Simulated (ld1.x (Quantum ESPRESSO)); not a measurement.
**Lu: generating and testing an ultrasoft potential**

Do these settings give a usable potential? It is generated, then checked for transferability, scattering, ghosts and hardness.

Method: ld1.x (Quantum ESPRESSO) 7.5, PBE, scalar-relativistic.

### 1 The atom and the settings

Typed settings, in words:

- element: lutetium (Lu, Z = 71)
- type: ultrasoft
- frozen core: [Kr] 4d10
- valence charge: 25
- reference configuration: 4f14 5s2 5p6 5d1 6s2 6p0
- partial waves: 5s (bound): rcut 1.50, rcutus 1.85 bohr; 6s (bound): rcut 1.50, rcutus 1.85 bohr; 5p (bound): rcut 2.00, rcutus 2.30 bohr; 6p (bound, empty): rcut 2.00, rcutus 2.30 bohr; 5d (bound): rcut 2.80, rcutus 3.20 bohr; 5d channel at 4.85 Ry: rcut 2.80, rcutus 3.20 bohr; 4f (bound): rcut 0.95, rcutus 1.00 bohr; 4f channel at -0.05 Ry: rcut 0.95, rcutus 1.00 bohr
- local potential: all-electron potential smoothed inside 2.30 bohr (lloc = -1)
- core correction: Bessel-smoothed model core inside 0.85 bohr
- augmentation charge: PSQ, inside the norm-conserving radii

The nodes and maxima of the atom's own shells, from an earlier all-electron run, set the scale for the radii.

All-electron outer shells of the reference configuration (PBE, scalar-relativistic, ld1.x):

```json
{"shell": "4p", "level (eV)": "-358.18", "outermost node (bohr)": "0.25", "outermost maximum (bohr)": "0.47"}
{"shell": "4d", "level (eV)": "-191.92", "outermost node (bohr)": "0.23", "outermost maximum (bohr)": "0.48"}
{"shell": "5s", "level (eV)": "-61.06", "outermost node (bohr)": "0.57", "outermost maximum (bohr)": "1.04"}
{"shell": "5p", "level (eV)": "-31.66", "outermost node (bohr)": "0.61", "outermost maximum (bohr)": "1.19"}
{"shell": "4f", "level (eV)": "-9.62", "outermost node (bohr)": "–", "outermost maximum (bohr)": "0.47"}
{"shell": "6s", "level (eV)": "-4.66", "outermost node (bohr)": "1.41", "outermost maximum (bohr)": "3.08"}
{"shell": "5d", "level (eV)": "-1.75", "outermost node (bohr)": "0.68", "outermost maximum (bohr)": "1.84"}
{"shell": "6p", "level (eV)": "-1.34", "outermost node (bohr)": "1.73", "outermost maximum (bohr)": "4.26"}
```

### 2 Generation

The input, Lu.in:

```
 &input
   title='Lu', zed=71., rel=1, dft='PBE', iswitch=3,
   config='[Xe] 4f14 5d1 6s2 6p0',
   nld=4, rlderiv=3.50, eminld=-6.0, emaxld=5.0, deld=0.02
 /
 &inputp
   pseudotype=3, tm=.true., lloc=-1, rcloc=2.30,
   nlcc=.true., new_core_ps=.true., rcore=0.85,
   which_augfun='PSQ', rmatch_augfun_nc=.true.,
   file_pseudopw='Lu.UPF', file_wfcaegen='ae.wfc', file_wfcncgen='nc.wfc', file_beta='beta', file_chi='chi', file_wfcusgen='us.wfc'
 /
8
5S  1  0   2.00   0.00  1.50  1.85  0.0
6S  2  0   2.00   0.00  1.50  1.85  0.0
5P  2  1   6.00   0.00  2.00  2.30  0.0
6P  3  1   0.00   0.00  2.00  2.30  0.0
5D  3  2   1.00   0.00  2.80  3.20  0.0
5D  3  2   0.00   4.85  2.80  3.20  0.0
4F  4  3  14.00   0.00  0.95  1.00  0.0
4F  4  3   0.00  -0.05  0.95  1.00  0.0
 &test
   configts(1)='4f14 5s2 5p6 5d1 6s2 6p0'
 /
```

Command:

```
$ ld1.x < Lu.in > Lu.out
```

Output in Lu.out (without the banner and most projector matrices):

```text
     Program LD1 v.7.5
     --------------------------- All-electron run ----------------------------

     Lu
     scalar relativistic calculation

     atomic number is 71.00
     dft =PBE   lsd =0 sic =0 latt =0  beta=0.20 tr2=1.0E-14
     Exchange-correlation= PBE
                           (   1   4   3   4   0   0   0)
     mesh =1271 r(mesh) = 100.71756 a.u. xmin = -7.00 dx = 0.01250
     1 Ry =  13.60569312 eV, c = 137.03599908

     n l     nl                  e(Ry)          e(Ha)          e(eV)
     1 0     1S 1( 2.00)     -4648.5360     -2324.2680    -63246.5547
     2 0     2S 1( 2.00)      -791.2845      -395.6422    -10765.9736
     2 1     2P 1( 6.00)      -696.0548      -348.0274     -9470.3078
     3 0     3S 1( 2.00)      -179.3236       -89.6618     -2439.8215
     3 1     3P 1( 6.00)      -150.7516       -75.3758     -2051.0794
     4 0     4S 1( 2.00)       -35.6988       -17.8494      -485.7065
     4 1     4P 1( 6.00)       -26.3256       -13.1628      -358.1779
     3 2     3D 1(10.00)      -116.4756       -58.2378     -1584.7315
     5 0     5S 1( 2.00)        -4.4877        -2.2439       -61.0585
     5 1     5P 1( 6.00)        -2.3270        -1.1635       -31.6611
     4 2     4D 1(10.00)       -14.1055        -7.0527      -191.9148
     4 3     4F 1(14.00)        -0.7073        -0.3537        -9.6238
     5 2     5D 1( 1.00)        -0.1286        -0.0643        -1.7493
     6 0     6S 1( 2.00)        -0.3424        -0.1712        -4.6591
     6 1     6P 1( 0.00)        -0.0988        -0.0494        -1.3448

     final scf error:  8.3E-15 reached in  37 iterations

     Etot =  -29126.697660 Ry,  -14563.348830 Ha, -396288.910042 eV

     Ekin =   31830.985536 Ry,   15915.492768 Ha,  433082.621009 eV
     Encl =  -71781.075823 Ry,  -35890.537911 Ha, -976631.289685 eV
     Eh   =   11423.681959 Ry,    5711.840979 Ha,  155427.111063 eV
     Exc  =    -600.289331 Ry,    -300.144666 Ha,   -8167.352428 eV

     normalization and overlap integrals

     s(1S/1S) =  1.000000  <r> =   0.0193  <r2> =    0.0005  r(max) =   0.0121
     s(2S/2S) =  1.000000  <r> =   0.0818  <r2> =    0.0079  r(max) =   0.0689
     s(2P/2P) =  1.000000  <r> =   0.0729  <r2> =    0.0065  r(max) =   0.0564
     s(3S/3S) =  1.000000  <r> =   0.2126  <r2> =    0.0517  r(max) =   0.1969
     s(3P/3P) =  1.000000  <r> =   0.2123  <r2> =    0.0523  r(max) =   0.1920
     s(4S/4S) =  1.000000  <r> =   0.4779  <r2> =    0.2579  r(max) =   0.4437
     s(4P/4P) =  1.000000  <r> =   0.5078  <r2> =    0.2935  r(max) =   0.4664
     s(3D/3D) =  1.000000  <r> =   0.1925  <r2> =    0.0434  r(max) =   0.1572
     s(5S/5S) =  1.000000  <r> =   1.1711  <r2> =    1.5453  r(max) =   1.0380
     s(5P/5P) =  1.000000  <r> =   1.3946  <r2> =    2.2180  r(max) =   1.1910
     s(4D/4D) =  1.000000  <r> =   0.5475  <r2> =    0.3481  r(max) =   0.4782
     s(4F/4F) =  1.000000  <r> =   0.7246  <r2> =    0.7011  r(max) =   0.4664
     s(5D/5D) =  1.000000  <r> =   2.9304  <r2> =   11.0633  r(max) =   1.8447
     s(6S/6S) =  1.000000  <r> =   3.6444  <r2> =   15.1664  r(max) =   3.0797
     s(6P/6P) =  1.000000  <r> =   5.3952  <r2> =   33.9240  r(max) =   4.2623

     ------------------------ End of All-electron run ------------------------

     --------------------- Generating US pseudopotential ---------------------

      Generating local potential from pseudized AE potential:
      Matching radius rcloc =   2.3000

      Local pseudo, rcloc= 2.310 Estimated cut-off energy=     4.67 Ry

      Computing core charge for nlcc:

       r > 0.86 : true rho core
      Core charge pseudized with two Bessel functions
      Integrated core pseudo-charge :  19.25
      Wfc-us  5S rcutus= 1.845  Estimated cut-off energy=    16.09 Ry
      Wfc-us  6S rcutus= 1.845  Estimated cut-off energy=    32.22 Ry
      Wfc-us  5P rcutus= 2.310  Estimated cut-off energy=    16.08 Ry
      Wfc-us  6P rcutus= 2.310  Estimated cut-off energy=    29.94 Ry
      Wfc-us  5D rcutus= 3.197  Estimated cut-off energy=    11.20 Ry
      Wfc-us  5D rcutus= 3.197  Estimated cut-off energy=    17.36 Ry
      Wfc-us  4F rcutus= 1.012  Estimated cut-off energy=   154.52 Ry
      Wfc-us  4F rcutus= 1.012  Estimated cut-off energy=   160.72 Ry

     Q pseudized with Bessel functions
     Expected ecutrho=     634.7543 due to l1=  3   l2=  3

     ------------------- End of pseudopotential generation -------------------

     [... the all-electron block is printed once more ...]


     Computing logarithmic derivative in   3.51166
     Computing logarithmic derivative in   3.51166
     Computing the partial wave expansion
     R is outside the sphere for l=    0 j= 0.00
     R is outside the sphere for l=    0 j= 0.00
     R is outside the sphere for l=    1 j= 0.00
     R is outside the sphere for l=    1 j= 0.00
     R is outside the sphere for l=    2 j= 0.00
     R is outside the sphere for l=    2 j= 0.00
     R is outside the sphere for l=    3 j= 0.00
     R is outside the sphere for l=    3 j= 0.00

     ---------------------- Testing the pseudopotential ----------------------

     Lu
     scalar relativistic calculation

     atomic number is 71.00   valence charge is 25.00
     dft =PBE   lsd =0 sic =0 latt =0  beta=0.20 tr2=1.0E-14
     mesh =1271 r(mesh) = 100.71756 xmin = -7.00 dx = 0.01250

     n l     nl             e AE (Ry)        e PS (Ry)    De AE-PS (Ry)
     4 3     4F   1(14.00)       -0.70733       -0.70724       -0.00009
     1 0     5S   1( 2.00)       -4.48772       -4.48764       -0.00007
     2 1     5P   1( 6.00)       -2.32704       -2.32699       -0.00006
     3 2     5D   1( 1.00)       -0.12857       -0.12855       -0.00002
     2 0     6S   1( 2.00)       -0.34244       -0.34243       -0.00001
     3 1     6P   1( 0.00)       -0.09884       -0.09884       -0.00000

     eps = 5.1E-15  iter =  6

     Etot =  -29126.697660 Ry,  -14563.348830 Ha, -396288.910042 eV
     Etotps =  -632.035943 Ry,    -316.017971 Ha,   -8599.287083 eV

     Ekin =     197.720702 Ry,      98.860351 Ha,    2690.127193 eV
     Encl =   -1133.418062 Ry,    -566.709031 Ha,  -15420.938333 eV
     Ehrt =     538.066846 Ry,     269.033423 Ha,    7320.772383 eV
     Ecxc =    -139.763583 Ry,     -69.881791 Ha,   -1901.580420 eV
     (Ecc =     -68.485920 Ry,     -34.242960 Ha,    -931.798417 eV)
     Epseu=     -94.641845 Ry,     -47.320923 Ha,   -1287.667906 eV

     ---------------------- End of pseudopotential test ----------------------
```

It took 3.2 s on 1 thread of Neoverse-V1, shared host. This counts the later configuration tests of the new file too.

All-electron and pseudo partial waves u(r) = r·R(r), from the program's wave files:

| r (bohr) | 5d AE | 5d PS |
| --- | --- | --- |
| 0.160 | 0.1231 | 0.0008 |
| 0.320 | -0.1757 | 0.0063 |
| 0.480 | -0.2133 | 0.0206 |
| 0.640 | -0.0541 | 0.0464 |
| 0.800 | 0.1383 | 0.0849 |
| 0.960 | 0.3009 | 0.1354 |
| 1.120 | 0.4211 | 0.1954 |
| 1.280 | 0.5025 | 0.2611 |
| 1.440 | 0.5533 | 0.3280 |
| 1.600 | 0.5812 | 0.3911 |
| 1.760 | 0.5928 | 0.4462 |
| 1.920 | 0.5931 | 0.4899 |
| 2.080 | 0.5858 | 0.5201 |
| 2.240 | 0.5734 | 0.5366 |
| 2.400 | 0.5578 | 0.5405 |
| 2.560 | 0.5404 | 0.5342 |
| 2.720 | 0.5219 | 0.5207 |
| 2.880 | 0.5029 | 0.5030 |
| 3.040 | 0.4836 | 0.4837 |
| 3.200 | 0.4642 | 0.4642 |
| 3.360 | 0.4449 | 0.4449 |
| 3.520 | 0.4257 | 0.4257 |
| 3.680 | 0.4067 | 0.4067 |
| 3.840 | 0.3880 | 0.3880 |
| 4.000 | 0.3696 | 0.3696 |
| 4.160 | 0.3517 | 0.3517 |

(Continued in part 2 of 2.)
